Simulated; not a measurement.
**Ga2PN (ordered alloy on rocksalt lattice): Wannier runs under varied settings**

Aim: run 2 Wannier inputs for Ga2PN (ordered alloy on rocksalt lattice) as typed, and read from each log whether it ends well.

Computed with an electronic-structure code (plane waves, PAW; the settings change from run to run, as each input shows, unless a step's input says otherwise).

### Step 1. Starting point

Symmetry: R-3m, No. 166, trigonal system. Conventional cell: a = 3.253 Å, b = 3.253 Å, c = 16.940 Å, α = 90.00°, β = 90.00°, γ = 120.00°. Around N (site symmetry -3m) lie 6 Ga at 2.22 Å. P (site symmetry -3m) has 6 Ga at 2.49 Å as nearest neighbours. Around Ga (site symmetry 3m) lie 3 N at 2.22 Å and 3 P at 2.49 Å.

Structure file:

```
N P Ga
1.0
     1.62625    0.93892    5.64660
    -1.62625    0.93892    5.64660
     0.00000   -1.87783    5.64660
N P Ga
1 1 2
Direct
  0.00000 0.00000 0.00000
  0.50000 0.50000 0.50000
  0.26297 0.26297 0.26297
  0.73703 0.73703 0.73703
```

The cell was relaxed beforehand with r2SCAN; those runs aren't shown.

### Step 2. Try 1

The input, input.yaml:

```yaml
crystal:
  lattice:
    - [1.6262522755, 0.9389171891, 5.6465979851]
    - [-1.6262522755, 0.9389171891, 5.6465979851]
    - [0.0, -1.8778343781, 5.6465979851]
  atoms:
    - { symbol: "N", position: [1.0, 0.0, 0.0] }
    - { symbol: P, position: [0.5, 0.5, 0.5] }
    - { symbol: Ga, position: [0.2629671295, 0.2629671295, 0.2629671295] }
    - { symbol: Ga, position: [0.7370328705, 0.7370328705, 0.7370328705] }
kpoints:
  mp_grid: { grid: [8, 8, 8] }
  band_path:
    path:
      - [[0.0, 0.0, 0.0], [0.5, 0.5, 0.5], [0.8149006066679, 0.1850993933321, 0.5]]
      - [[0.5, -0.1850993933321, 0.1850993933321], [0.5, 6.454856276096e-17, -7.680942308186e-17], [0.0, 0.0, 0.0], [0.342549696666, -0.342549696666, 7.374835248592e-18]]
      - [[0.657450303334, -1.22608603209e-17, 0.342549696666], [0.5, -8.293985324231e-17, 0.5], [0.0, 0.0, 0.0]]
    npoints: 10
hamiltonian:
  xc: pbe
scf:
  occupations: { method: fermi_dirac, width: 0.02 }
  n_extra_bands: 6
output:
  forces: false
  stress: false
  eigenvalues: true
  wannier:
    kmesh: [2, 2, 2]
    projections: [{ species: "N", l: p, shell: 2 }, { species: P, l: p, shell: 3 }]
    minimise: true
    write_hr: true
    conv_tol: 1.0e-08
    max_iter: 1000
```

The run is started by

```sh
$ dft run input.yaml --threads 4 --pin off --max-ram 3686MiB --backend cpu --events-out ev --progress --plain --runs-dir out
```

The log of the run:

```text
Warning: RAYON_NUM_THREADS=4 ignored (pool sized by the plan → 4); use --threads N
basis.fft_grid_basis auto: the FFT boxes are laid along the combinations [[1, 0, -1], [0, 1, -1], [0, 0, 1]] of the cell's own vectors, 3.253, 3.253 and 5.951 Å long. The dense box has 24×24×40 points. Along the cell's own vectors, as sized, it would have 40×40×40, 2.78 times as many. Of the 12 symmetry operations that the crystal satisfies within crystal.symmetry.tolerance (time reversal apart; of a slab, those that keep its plane) the dense box along the cell's own vectors carries 12, and the one as laid loses 8 of those. basis.fft_grid_basis: typed keeps the cell's own vectors: state it where this run's energies or levels are differenced outside the engine with another run's, or held beside a run that keeps those vectors.
scf.n_extra_bands = 6 over 18 filled bands (N_el = 36.0): the run solves 24 bands
Engine: dft, aarch64-unknown-linux-gnu
Pseudopotentials: kind: paw
Pseudopotential: N, paw, valence charge 5, recommended cutoff 420 eV (normal), N.paw
Pseudopotential: P, paw, valence charge 5, recommended cutoff 420 eV (normal), P.paw
Pseudopotential: Ga, paw, valence charge 13, recommended cutoff 420 eV (normal), Ga.paw
Functional definition: PBE
  parameter kappa = 0.804
  parameter beta = 0.06672455060314922
  exchange = pbe_x(kappa = kappa, mu = beta*pi^2/3)
  correlation = pbe_c(beta = beta)
Crystal: 4 atoms, lattice volume = 51.731 Å³
Basis set: ecut = 420 eV, 1039 PW (Γ), FFT grids on a1−a3, a2−a3, a3
Bands: 24, of which v1, the nominal top of the filled ones, is band 18 counted from 1 (17 counted from 0)
Symmetry: 12 space group operations
Space group: R-3m (ITA 166), of the structure as read, at distance tolerance 3.7e-5 Å
k-points: 65 of 512
Non-local potential: N, projectors of the file, l = 0: 2, l = 1: 2, l = 2: 1
Non-local potential: P, projectors of the file, l = 0: 2, l = 1: 2, l = 2: 2
Non-local potential: Ga, projectors of the file, l = 0: 2, l = 1: 2, l = 2: 3, l = 3: 1
PAW form: soft (Blöchl's): semilocal exchange-correlation on the pseudo side does not see the compensation charge
PAW one-centre angular grid: N, 110 points (default); XC on 64 Gauss nodes
PAW one-centre angular grid: P, 110 points (default); XC on 64 Gauss nodes
PAW one-centre angular grid: Ga, 590 points (default); XC on 64 Gauss nodes
Initial density: superposition of atomic densities (neutral atoms: chi_scale 0, normalization atom), corrected by the library's trained network
Initial wavefunctions: pseudopotential atomic-orbital guess
Functional: x = pbe(κ = 0.804, μ = 0.2195149727645171), c = pbe(β = 0.06672455060314922)
SCF iter   1: F=—  HF=-8704.873027 eV  |F-HF|=—  |Δ(HF+E_count)|=         —  Δρ=4.23e-3  dr2=2.30e-2  ethr=1.77e-3  ⟨swp⟩=6.0  Hψ=7329  notcnv=0
preconditioner: auto → none  [insulator: Δε(μ)=0.055 eV  Ē_g=15.838 eV  σ=0.020 eV  W_gap=0.52  n_scr=16 (ndim 8)  ℏωp=31.0 eV  f_vac=0.000  D(μ)=0.81/eV (n_scr^D=2)  ε∞_Penn≈4.8]
SCF iter   2: F=—  HF=-8704.869351 eV  |F-HF|=—  |Δ(HF+E_count)|=   3.68e-3  Δρ=1.73e-3  dr2=3.02e-3  ethr=6.39e-5  ⟨swp⟩=2.0  Hψ=2385  notcnv=0  defer=88
SCF iter   3: F=—  HF=-8704.868917 eV  |F-HF|=—  |Δ(HF+E_count)|=   4.34e-4  Δρ=2.75e-4  dr2=1.90e-5  ethr=8.39e-6  ⟨swp⟩=2.0  Hψ=1990  notcnv=0  defer=88
SCF iter   4: F=—  HF=-8704.868923 eV  |F-HF|=—  |Δ(HF+E_count)|=   6.45e-6  Δρ=7.83e-5  dr2=1.48e-6  ethr=5.28e-8  ⟨swp⟩=2.1  Hψ=2649  notcnv=0  defer=88
SCF iter   5: F=—  HF=-8704.868924 eV  |F-HF|=—  |Δ(HF+E_count)|=   7.40e-7  Δρ=1.22e-5  dr2=6.10e-8  ethr=4.12e-9  ⟨swp⟩=2.0  Hψ=2616  notcnv=0  defer=88
SCF iter   6: F=-8704.868924 eV  HF=-8704.868924 eV  |F-HF|=1.37e-8  |Δ(HF+E_count)|=   2.57e-8  Δρ=6.93e-6  dr2=1.28e-8  ethr=1.69e-10  ⟨swp⟩=7.3  Hψ=5627  notcnv=0
SCF 1 converged in 6 iterations: F = -8704.868924 eV  dr2 = 1.28e-8
NSCF: frozen V_eff on 73 k-points
NSCF: frozen V_eff on 6 k-points
the Wannier pass solved 6 of the 8 points of its mesh, and has the states at the others by symmetry: states obtained by the crystal's operations at points that were solved too leave a residual of 2.82e-13 eV (read by the count's bands and the next), within 1.11e-5 eV
NSCF: frozen V_eff on 6 k-points
the Wannier pass solved 6 of the 8 points of its mesh, and has the states at the others by symmetry: states obtained by the crystal's operations at points that were solved too leave a residual of 2.10e-13 eV (read by the count's bands and the next), within 1.11e-5 eV
SCF converged after 6 iterations
Free energy (F): -8704.868924 eV
Harris-Foulkes:  -8704.868924 eV  (|F-HF|=1.37e-8)
Internal energy: -8704.867707 eV  (E = F + TS)
E sigma→0 (E₀):  -8704.868315 eV
Entropy (-TS):   -0.001217 eV (-0.304 meV/atom)
Fermi energy:    11.806040 eV
--- Per-component energies (eV) ---
  E_band       = 18.916069
  E_kinetic    = 431.643917
  E_local      = -3825.270755  (includes V_loc(G=0)·N_el)
  E_nonlocal   = 934.817282
  E_hartree    = 1794.762883
  E_xc         = -259.490078
  E_vxc        = -253.174421  (∫ρ·V_xc dr)
  E_paw        = -4679.671204  (= ΣΔE_a)
  E_vpaw       = -858.633935  (= ΣTr[D̂ρ^β])
  E_aug_tail   = -0.000115  (compensation charges beyond the density's cutoff)
  E_ewald      = -3101.659637
  E_smearing   = -0.001217  (= −TS)
  E_closure    = 0.000000  (closes the sum)
  Σ components = -8704.868924   (vs F -8704.868924, Δ=0.00e0)
--- Band table (eV; the first three rows and the last of 65) ---
  k-point 0: bands = ["-4.6856", "-3.4687", "-3.4687", "-3.4431", "-3.3888", "-3.3888", "-3.3869", "-3.3538", "-3.3538", "-3.2616", "-3.2616", "-0.9357", "2.6929", "9.6985", "9.6985", "10.2463", "10.9406", "13.1850", "13.1850", "16.8813", "16.8813", "17.1925", "18.9186", "19.4571"]
  k-point 1: bands = ["-4.5448", "-3.4653", "-3.4528", "-3.4264", "-3.3907", "-3.3819", "-3.3732", "-3.3667", "-3.3474", "-3.2812", "-3.2613", "-0.6548", "2.9841", "8.2266", "9.4781", "10.2003", "11.2743", "12.3974", "12.6538", "15.5180", "17.5485", "18.2375", "19.3593", "19.5421"]
  k-point 2: bands = ["-4.3295", "-3.4585", "-3.4308", "-3.4240", "-3.3867", "-3.3668", "-3.3580", "-3.3200", "-3.3137", "-3.2594", "-3.0921", "0.0446", "3.8323", "6.3560", "8.4732", "8.9973", "10.0738", "11.7737", "13.2984", "14.3496", "16.8245", "17.6987", "18.3081", "19.3906"]
  k-point 64: bands = ["-4.4725", "-3.4562", "-3.4562", "-3.4436", "-3.3809", "-3.3809", "-3.3595", "-3.3595", "-3.3409", "-3.2767", "-3.2767", "-1.8818", "5.1252", "6.7330", "9.6826", "9.6826", "13.0830", "13.0830", "13.2390", "16.0773", "17.8641", "18.2565", "18.2565", "19.1477"]
Wannier search: line search 1 of at most 1000: gauge-dependent spread (as the search counts it) 0.2867384 Å², largest recent change 3.6e-2 Å² and fall left 3.0e-4 Å² against conv_tol 1.0e-8 Å², 0 stops escaped
```

It took 1.9 s on 4 threads of Arm Neoverse V2, shared host; peak memory 0.44 GiB.

wannier.win names the bands that the functions span: combinations of 1-19 (counted from 1; 18 are filled by count, though the bands overlap). Combinations are drawn from entangled bands, so such a model needn't follow any one band.

The head of wannier.spreads.toml:

```toml
omega_i_ang2 = 8.559739111206486
omega_d_ang2 = 0.0000000000000000005351002348830951
omega_od_ang2 = 0.2549510155240065
omega_total_ang2 = 8.814690126730493
least_projectability = 0.704981839405456
b_vectors_match_mmn = true
n_iter = 27
converged = true
rejected_fitted_steps = 1
```

The functions (centres in Å, on-site energies from the highest level of the last filled band):

| n | x | y | z | spread (Å²) | on-site (eV) | nearest atoms | distance (Å) |
| --- | --- | --- | --- | --- | --- | --- | --- |
| 1 | 1.626 | 0.939 | 5.647 | 1.274 | -5.781 | N1 | 0.00 |
| 2 | 1.626 | 0.939 | 5.647 | 1.274 | -5.781 | N1 | 0.00 |
| 3 | 1.626 | 0.939 | 5.647 | 1.274 | -5.781 | N1 | 0.00 |
| 4 | 0.000 | 0.000 | 8.470 | 1.664 | -4.567 | P2 | 0.00 |
| 5 | 0.000 | 0.000 | 8.470 | 1.664 | -4.567 | P2 | 0.00 |
| 6 | 0.000 | 0.000 | 8.470 | 1.664 | -4.567 | P2 | 0.00 |

Along the path each interpolated band stays within 0.71, 0.90, 1.35, 0.88, 1.19, 1.49 eV of the nearest computed level, from the lowest band up.


### Step 3. Try 2

input.yaml, as its differences from that of step 2:

```diff
@@ -28,3 +28,3 @@
   wannier:
-    kmesh: [2, 2, 2]
+    kmesh: [6, 6, 6]
     projections: [{ species: "N", l: p, shell: 2 }, { species: P, l: p, shell: 3 }]
@@ -32,3 +32,7 @@
     write_hr: true
-    conv_tol: 1.0e-08
+    conv_tol: 0.001
     max_iter: 1000
+  write_density: true
+  write_potential: true
+  elf: true
+  volumetric_format: npy
```

The run is started by

```sh
$ dft run input.yaml --threads 4 --pin off --max-ram 3686MiB --backend cpu --events-out ev --progress --plain --runs-dir out
```

The log of the run:

```text
Warning: RAYON_NUM_THREADS=4 ignored (pool sized by the plan → 4); use --threads N
basis.fft_grid_basis auto: the FFT boxes are laid along the combinations [[1, -1, 0], [0, 1, 0], [0, -1, 1]] of the cell's own vectors, 3.253, 5.951 and 3.253 Å long. The dense box has 24×40×24 points. Along the cell's own vectors, as sized, it would have 40×40×40, 2.78 times as many. Of the 12 symmetry operations that the crystal satisfies within crystal.symmetry.tolerance (time reversal apart; of a slab, those that keep its plane) the dense box along the cell's own vectors carries 12, and the one as laid loses 8 of those. basis.fft_grid_basis: typed keeps the cell's own vectors: state it where this run's energies or levels are differenced outside the engine with another run's, or held beside a run that keeps those vectors. Those combinations have planes normal to reciprocal vector 3, as the cell's own vectors have. Each planar average written beside output.write_density, output.write_potential has a row for each plane of the box: 24. The volumetric files lie along those combinations, not along the cell's own vectors: a cube or XSF file states them, and fields.json those of NumPy files.
scf.n_extra_bands = 6 over 18 filled bands (N_el = 36.0): the run solves 24 bands
[... 10 set-up lines as earlier in the session ...]
Crystal: 4 atoms, lattice volume = 51.731 Å³
Basis set: ecut = 420 eV, 1039 PW (Γ), FFT grids on a1−a2, a2, −a2+a3
Bands: 24, of which v1, the nominal top of the filled ones, is band 18 counted from 1 (17 counted from 0)
[... 2 set-up lines as earlier in the session ...]
k-points: 65 of 512
[... 10 set-up lines as earlier in the session ...]
SCF iter   1: F=—  HF=-8704.873038 eV  |F-HF|=—  |Δ(HF+E_count)|=         —  Δρ=4.23e-3  dr2=2.30e-2  ethr=1.77e-3  ⟨swp⟩=6.0  Hψ=7350  notcnv=0
preconditioner: auto → none  [insulator: Δε(μ)=0.055 eV  Ē_g=15.838 eV  σ=0.020 eV  W_gap=0.52  n_scr=16 (ndim 8)  ℏωp=31.0 eV  f_vac=0.000  D(μ)=0.81/eV (n_scr^D=2)  ε∞_Penn≈4.8]
SCF iter   2: F=—  HF=-8704.869351 eV  |F-HF|=—  |Δ(HF+E_count)|=   3.69e-3  Δρ=1.73e-3  dr2=3.02e-3  ethr=6.39e-5  ⟨swp⟩=2.0  Hψ=2382  notcnv=0  defer=88
SCF iter   3: F=—  HF=-8704.868917 eV  |F-HF|=—  |Δ(HF+E_count)|=   4.34e-4  Δρ=2.75e-4  dr2=1.90e-5  ethr=8.38e-6  ⟨swp⟩=2.0  Hψ=1990  notcnv=0  defer=88
SCF iter   4: F=—  HF=-8704.868923 eV  |F-HF|=—  |Δ(HF+E_count)|=   5.92e-6  Δρ=7.89e-5  dr2=1.49e-6  ethr=5.29e-8  ⟨swp⟩=2.1  Hψ=2641  notcnv=0  defer=88
SCF iter   5: F=—  HF=-8704.868924 eV  |F-HF|=—  |Δ(HF+E_count)|=   7.34e-7  Δρ=1.27e-5  dr2=6.47e-8  ethr=4.15e-9  ⟨swp⟩=2.0  Hψ=2616  notcnv=0  defer=88
SCF iter   6: F=-8704.868924 eV  HF=-8704.868924 eV  |F-HF|=1.27e-8  |Δ(HF+E_count)|=   3.27e-8  Δρ=6.97e-6  dr2=1.30e-8  ethr=1.80e-10  ⟨swp⟩=7.2  Hψ=5563  notcnv=0
SCF 1 converged in 6 iterations: F = -8704.868924 eV  dr2 = 1.30e-8
NSCF: frozen V_eff on 73 k-points
NSCF: frozen V_eff on 35 k-points
the Wannier pass solved 35 of the 216 points of its mesh, and has the states at the others by symmetry: states obtained by the crystal's operations at points that were solved too leave a residual of 1.95e-13 eV (read by the count's bands and the next), within 8.33e-6 eV
NSCF: frozen V_eff on 35 k-points
the Wannier pass solved 35 of the 216 points of its mesh, and has the states at the others by symmetry: states obtained by the crystal's operations at points that were solved too leave a residual of 2.20e-13 eV (read by the count's bands and the next), within 8.33e-6 eV
SCF converged after 6 iterations
Free energy (F): -8704.868924 eV
Harris-Foulkes:  -8704.868924 eV  (|F-HF|=1.27e-8)
Internal energy: -8704.867707 eV  (E = F + TS)
E sigma→0 (E₀):  -8704.868315 eV
Entropy (-TS):   -0.001217 eV (-0.304 meV/atom)
Fermi energy:    11.806039 eV
--- Per-component energies (eV) ---
  E_band       = 18.915966
  E_kinetic    = 431.643900
  E_local      = -3825.270823  (includes V_loc(G=0)·N_el)
  E_nonlocal   = 934.817268
  E_hartree    = 1794.762947
  E_xc         = -259.490072
  E_vxc        = -253.174413  (∫ρ·V_xc dr)
  E_paw        = -4679.671175  (= ΣΔE_a)
  E_vpaw       = -858.634053  (= ΣTr[D̂ρ^β])
  E_aug_tail   = -0.000115  (compensation charges beyond the density's cutoff)
  E_ewald      = -3101.659637
  E_smearing   = -0.001217  (= −TS)
  E_closure    = -0.000000  (closes the sum)
  Σ components = -8704.868924   (vs F -8704.868924, Δ=0.00e0)
--- Band table (eV; the first three rows and the last of 65) ---
  k-point 0: bands = ["-4.6856", "-3.4687", "-3.4687", "-3.4431", "-3.3888", "-3.3888", "-3.3869", "-3.3538", "-3.3538", "-3.2616", "-3.2616", "-0.9357", "2.6929", "9.6985", "9.6985", "10.2463", "10.9406", "13.1850", "13.1850", "16.8813", "16.8813", "17.1925", "18.9186", "19.4571"]
  k-point 1: bands = ["-4.5448", "-3.4653", "-3.4528", "-3.4264", "-3.3907", "-3.3819", "-3.3732", "-3.3667", "-3.3474", "-3.2812", "-3.2613", "-0.6548", "2.9841", "8.2266", "9.4781", "10.2003", "11.2743", "12.3974", "12.6538", "15.5180", "17.5485", "18.2375", "19.3593", "19.5421"]
  k-point 2: bands = ["-4.3295", "-3.4585", "-3.4308", "-3.4241", "-3.3867", "-3.3668", "-3.3580", "-3.3200", "-3.3137", "-3.2594", "-3.0921", "0.0446", "3.8323", "6.3560", "8.4732", "8.9973", "10.0738", "11.7737", "13.2984", "14.3496", "16.8245", "17.6987", "18.3081", "19.3906"]
  k-point 64: bands = ["-4.4725", "-3.4562", "-3.4562", "-3.4436", "-3.3809", "-3.3809", "-3.3595", "-3.3595", "-3.3409", "-3.2767", "-3.2767", "-1.8818", "5.1252", "6.7330", "9.6826", "9.6826", "13.0830", "13.0830", "13.2390", "16.0773", "17.8641", "18.2565", "18.2565", "19.1477"]
Wannier search: line search 1 of at most 1000: gauge-dependent spread (as the search counts it) 0.5736949 Å², largest recent change 1.3e-1 Å² and fall left 1.1e-4 Å² against conv_tol 1.0e-3 Å², 0 stops escaped
```

It took 3.7 s on 4 threads of Arm Neoverse V2, shared host; peak memory 0.48 GiB.

wannier.win names the bands that the functions span: combinations of 2-19 (counted from 1; 18 are filled by count, though the bands overlap). Combinations are drawn from entangled bands, so such a model needn't follow any one band.

The head of wannier.spreads.toml:

```toml
omega_i_ang2 = 15.284385772061512
omega_d_ang2 = 0.00000000000000000003503962924293024
omega_od_ang2 = 0.5733312009366878
omega_total_ang2 = 15.8577169729982
least_projectability = 0.6273644896170838
b_vectors_match_mmn = true
n_iter = 6
converged = true
rejected_fitted_steps = 0
```

The functions (centres in Å, on-site energies from the highest level of the last filled band):

| n | x | y | z | spread (Å²) | on-site (eV) | nearest atoms | distance (Å) |
| --- | --- | --- | --- | --- | --- | --- | --- |
| 1 | 1.626 | 0.939 | 5.647 | 2.260 | -5.730 | N1 | 0.00 |
| 2 | 1.626 | 0.939 | 5.647 | 2.115 | -6.147 | N1 | 0.00 |
| 3 | 1.626 | 0.939 | 5.647 | 2.116 | -6.143 | N1 | 0.00 |
| 4 | 0.000 | 0.000 | 8.470 | 3.409 | -5.893 | P2 | 0.00 |
| 5 | 0.000 | 0.000 | 8.470 | 2.974 | -4.650 | P2 | 0.00 |
| 6 | 0.000 | 0.000 | 8.470 | 2.982 | -4.633 | P2 | 0.00 |

Along the path each interpolated band stays within 0.21, 0.68, 0.61, 0.34, 0.75, 0.33 eV of the nearest computed level, from the lowest band up.

### Step 4. How the runs ended

| try | settings | ended | result | time |
| --- | --- | --- | --- | --- |
| 1 | PBE, 6 functions, 2×2×2 | converged | spread 8.81 Å² | 1.9 s |
| 2 | PBE, 6 functions, 6×6×6 | converged | spread 15.86 Å² | 3.7 s |

2 converged. The mean spread of a function spans 1.47 to 2.64 Å². These numbers test the settings; they aren't properties of the solid.
